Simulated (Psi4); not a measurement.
# SiHCl3 (SMILES Cl[SiH](Cl)Cl) at MN15/cc-pVQZ (density fitting, sweep point 3)

What is the vertical ionisation energy of SiHCl3 at MN15/cc-pVQZ (density fitting, sweep point 3)? 

Program for the calculation: Psi4 1.11.

## Step 1: The molecule

SiHCl3: 5 atoms, total charge 0, spin state singlet. As SMILES, `Cl[SiH](Cl)Cl`. The shape is that of a PBE0-D4/def2-TZVP optimisation.

Bond lengths: Cl1–Si2 2.030 Å, Si2–Cl3 2.030 Å, Si2–Cl4 2.030 Å, Si2–H5 1.469 Å. Angles: Cl1–Si2–Cl3 109.5°, Cl1–Si2–Cl4 109.5°, Cl3–Si2–Cl4 109.5°, Cl1–Si2–H5 109.5°, Cl3–Si2–H5 109.4°, Cl4–Si2–H5 109.4°.

## Step 2: The energy at MN15/cc-pVQZ (density fitting, sweep point 3)

Contents of cl3hsi.py:

```python
import psi4

psi4.set_memory('1600 MB')
psi4.set_num_threads(1)
psi4.set_output_file('output.dat', False)

m = psi4.geometry("""
Cl     1.690930    -0.571430     0.891880
Si    -0.081300    -0.012690     0.075440
Cl     0.017700     1.933700    -0.491290
Cl    -0.476020    -1.170520    -1.544190
H     -1.151310    -0.179060     1.068150
symmetry c1
""")

psi4.set_options({
    'basis': 'cc-pVQZ',
    'puream': True,
    'scf_type': 'df',
    'dft_radial_points': 99,
    'dft_spherical_points': 590,
})

result = psi4.energy('mn15')
print(f'total energy {result:.8f} hartree = {result * 27.211386:.5f} eV')
for k, v in sorted(psi4.core.scalar_variables().items()):
    print(f'{k:45s} {v:18.10f}')
```

Run with:

```console
$ python cl3hsi.py
```

output.dat, cut to the lines that bear on the results:

```text
[...]
  Running in c1 symmetry.
[...]
  Nuclear repulsion =  338.990847764318517
[...]
  Multiplicity = 1
[...]
  Nalpha       = 33
  Nbeta        = 33
[...]
    Number of basis functions: 266
[...]
   @DF-RKS iter   1: -1670.48192077087469   -2.94128e-02   1.50197e-03 ADIIS/DIIS
[...]
   @DF-RKS iter   7: -1670.53675152510687   -1.08015e-07   5.17452e-07 DIIS
[...]
    Orbital Energies [Eh]
    ---------------------
    Doubly Occupied:
       1A   -100.473084     2A   -100.473081     3A   -100.473075
       4A    -65.455619     5A     -9.210512     6A     -9.210510
       7A     -9.210504     8A     -7.237650     9A     -7.237650
      10A     -7.237644    11A     -7.229923    12A     -7.229923
      13A     -7.229918    14A     -7.229867    15A     -7.229866
      16A     -7.229861    17A     -5.287455    18A     -3.815601
      19A     -3.815601    20A     -3.812830    21A     -0.914339
      22A     -0.875150    23A     -0.875149    24A     -0.589955
      25A     -0.479340    26A     -0.477986    27A     -0.477984
      28A     -0.412197    29A     -0.412194    30A     -0.390440
      31A     -0.390438    32A     -0.382434    33A     -0.375743
[...]
  @DF-RKS Final Energy: -1670.53675152510687
   => Energetics <=
    Nuclear Repulsion Energy =            338.9908477643185165
    One-Electron Energy =               -2983.1593174895360789
    Two-Electron Energy =                1033.8224428182170413
    DFT Exchange-Correlation Energy =     -60.1907246181061808
    Empirical Dispersion Energy =           0.0000000000000000
    VV10 Nonlocal Energy =                  0.0000000000000000
    Total Energy =                      -1670.5367515251068653
[...]
 Multipole Moments:
 ------------------------------------------------------------------------------------
     Multipole            Electronic (a.u.)      Nuclear  (a.u.)        Total (a.u.)
 ------------------------------------------------------------------------------------
 L = 1.  Multiply by 2.5417464519 to convert [e a0] to [Debye]
 Dipole X            :          1.4463272           -1.6800177           -0.2336904
 Dipole Y            :          0.2249186           -0.2613269           -0.0364083
 Dipole Z            :         -1.3418506            1.5586836            0.2168330
 Magnitude           :                                                    0.3208634
[...]
```

Standard output:

```text
total energy -1670.53675153 hartree = -45457.62037 eV
CURRENT ENERGY                                  -1670.5367515251
CURRENT REFERENCE ENERGY                        -1670.5367515251
DD SOLVATION ENERGY                                 0.0000000000
DFT FUNCTIONAL TOTAL ENERGY                     -1670.5367515251
DFT TOTAL ENERGY                                -1670.5367515251
DFT VV10 ENERGY                                     0.0000000000
DFT XC ENERGY                                     -60.1907246181
GRID ELECTRONS ALPHA                               33.0000001192
GRID ELECTRONS BETA                                33.0000001192
GRID ELECTRONS TOTAL                               66.0000002385
NUCLEAR REPULSION ENERGY                          338.9908477643
ONE-ELECTRON ENERGY                             -2983.1593174895
PCM POLARIZATION ENERGY                             0.0000000000
PE ENERGY                                           0.0000000000
SCF ITERATION ENERGY                            -1670.5367515251
SCF ITERATIONS                                      7.0000000000
SCF TOTAL ENERGY                                -1670.5367515251
TWO-ELECTRON ENERGY                              1033.8224428182
XC GRID RADIAL POINTS                              99.0000000000
XC GRID SPHERICAL POINTS                          590.0000000000
XC GRID TOTAL POINTS                           276316.0000000000
```

Run time: 1.7 min. Hardware: 1 thread of Intel Xeon at 2.70GHz, shared host; peak memory 1.3 GiB.

## Step 3: The doublet cation

Contents of job.py:

```python
import psi4

psi4.set_memory(1600000000)
psi4.set_num_threads(1)
psi4.set_output_file('output.dat', False)

geom = psi4.geometry("""
1 2
Cl     1.690930    -0.571430     0.891880
Si    -0.081300    -0.012690     0.075440
Cl     0.017700     1.933700    -0.491290
Cl    -0.476020    -1.170520    -1.544190
H     -1.151310    -0.179060     1.068150
symmetry c1
""")

psi4.set_options({
    'reference': 'uks',
    'puream': True,
    'scf_type': 'df',
    'dft_radial_points': 99,
    'dft_spherical_points': 590,
    'maxiter': 100,
})

E, wfn = psi4.energy("mn15/cc-pVQZ", return_wfn=True)
print(f'mn15/cc-pVQZ energy: {E:.10f} Eh')
for k, v in sorted(psi4.core.scalar_variables().items()):
    print(f'{k:45s} {v:18.10f}')
```

Run with:

```console
$ python job.py
```

output.dat, cut to the lines that bear on the results:

```text
[...]
  Running in c1 symmetry.
[...]
  Nuclear repulsion =  338.990847764318517
[...]
  Multiplicity = 2
[...]
  Nalpha       = 33
  Nbeta        = 32
[...]
    Number of basis functions: 266
[...]
   @DF-UKS iter   1: -1670.08215337728939    3.70355e-01   1.01738e-03 ADIIS/DIIS
[...]
   @DF-UKS iter   7: -1670.10404635596183   -5.21519e-07   6.61501e-07 DIIS
[...]
   @S^2 Observed:                7.565720476E-01
[...]
    Orbital Energies [Eh]
    ---------------------
    Alpha Occupied:
       1A   -100.724148     2A   -100.724135     3A   -100.724029
       4A    -65.666123     5A     -9.458731     6A     -9.458720
       7A     -9.458633     8A     -7.484868     9A     -7.484857
      10A     -7.484767    11A     -7.483034    12A     -7.483023
      13A     -7.482933    14A     -7.474588    15A     -7.474577
      16A     -7.474488    17A     -5.498716    18A     -4.027095
      19A     -4.027095    20A     -4.023074    21A     -1.148426
      22A     -1.111792    23A     -1.111760    24A     -0.808042
      25A     -0.705393    26A     -0.705376    27A     -0.690934
      28A     -0.646730    29A     -0.646718    30A     -0.618890
      31A     -0.618865    32A     -0.616889    33A     -0.594932
[...]
  @DF-UKS Final Energy: -1670.10404635596183
   => Energetics <=
    Nuclear Repulsion Energy =            338.9908477643185165
    One-Electron Energy =               -2967.7670188934371254
    Two-Electron Energy =                1018.6522058471132368
    DFT Exchange-Correlation Energy =     -59.9800810739563630
    Empirical Dispersion Energy =           0.0000000000000000
    VV10 Nonlocal Energy =                  0.0000000000000000
    Total Energy =                      -1670.1040463559618274
[...]
 Multipole Moments:
 ------------------------------------------------------------------------------------
     Multipole            Electronic (a.u.)      Nuclear  (a.u.)        Total (a.u.)
 ------------------------------------------------------------------------------------
 L = 1.  Multiply by 2.5417464519 to convert [e a0] to [Debye]
 Dipole X            :          1.4731203           -1.6800177           -0.2068973
 Dipole Y            :          0.2300214           -0.2613269           -0.0313055
 Dipole Z            :         -1.3668639            1.5586836            0.1918197
 Magnitude           :                                                    0.2838685
[...]
```

The script printed:

```text
mn15/cc-pVQZ energy: -1670.1040463560 Eh
CURRENT ENERGY                                  -1670.1040463560
CURRENT REFERENCE ENERGY                        -1670.1040463560
DD SOLVATION ENERGY                                 0.0000000000
DFT FUNCTIONAL TOTAL ENERGY                     -1670.1040463560
DFT TOTAL ENERGY                                -1670.1040463560
DFT VV10 ENERGY                                     0.0000000000
DFT XC ENERGY                                     -59.9800810740
GRID ELECTRONS ALPHA                               33.0000001083
GRID ELECTRONS BETA                                32.0000001264
GRID ELECTRONS TOTAL                               65.0000002346
NUCLEAR REPULSION ENERGY                          338.9908477643
ONE-ELECTRON ENERGY                             -2967.7670188934
PCM POLARIZATION ENERGY                             0.0000000000
PE ENERGY                                           0.0000000000
SCF ITERATION ENERGY                            -1670.1040463560
SCF ITERATIONS                                      7.0000000000
SCF TOTAL ENERGY                                -1670.1040463560
TWO-ELECTRON ENERGY                              1018.6522058471
XC GRID RADIAL POINTS                              99.0000000000
XC GRID SPHERICAL POINTS                          590.0000000000
XC GRID TOTAL POINTS                           276316.0000000000
```

Wall time 3 min (1 thread of Intel Xeon at 2.70GHz, shared host); peak memory 1.3 GiB.

## Step 4: Outcome

At MN15/cc-pVQZ (density fitting, sweep point 3):

```
                                          quantity           value
                      singlet SiHCl3: total energy  -1670.53675 Eh
                     singlet SiHCl3: dipole moment          0.82 D
                       singlet SiHCl3: HOMO energy       -10.22 eV
                       singlet SiHCl3: LUMO energy         0.52 eV
                     singlet SiHCl3: HOMO–LUMO gap        10.74 eV
                      doublet cation: total energy  -1670.10405 Eh
doublet cation: HOMO energy (highest over α and β)       -16.06 eV
 doublet cation: LUMO energy (lowest over α and β)       -13.32 eV
                              doublet cation: ⟨S²⟩           0.757
vertical ionisation energy (to the doublet cation)       11.775 eV
```

The vertical ionisation energy comes to 11.77 eV (1136 kJ/mol). The negative HOMO energy of the first species, 10.22 eV, lies 1.55 eV below that difference.
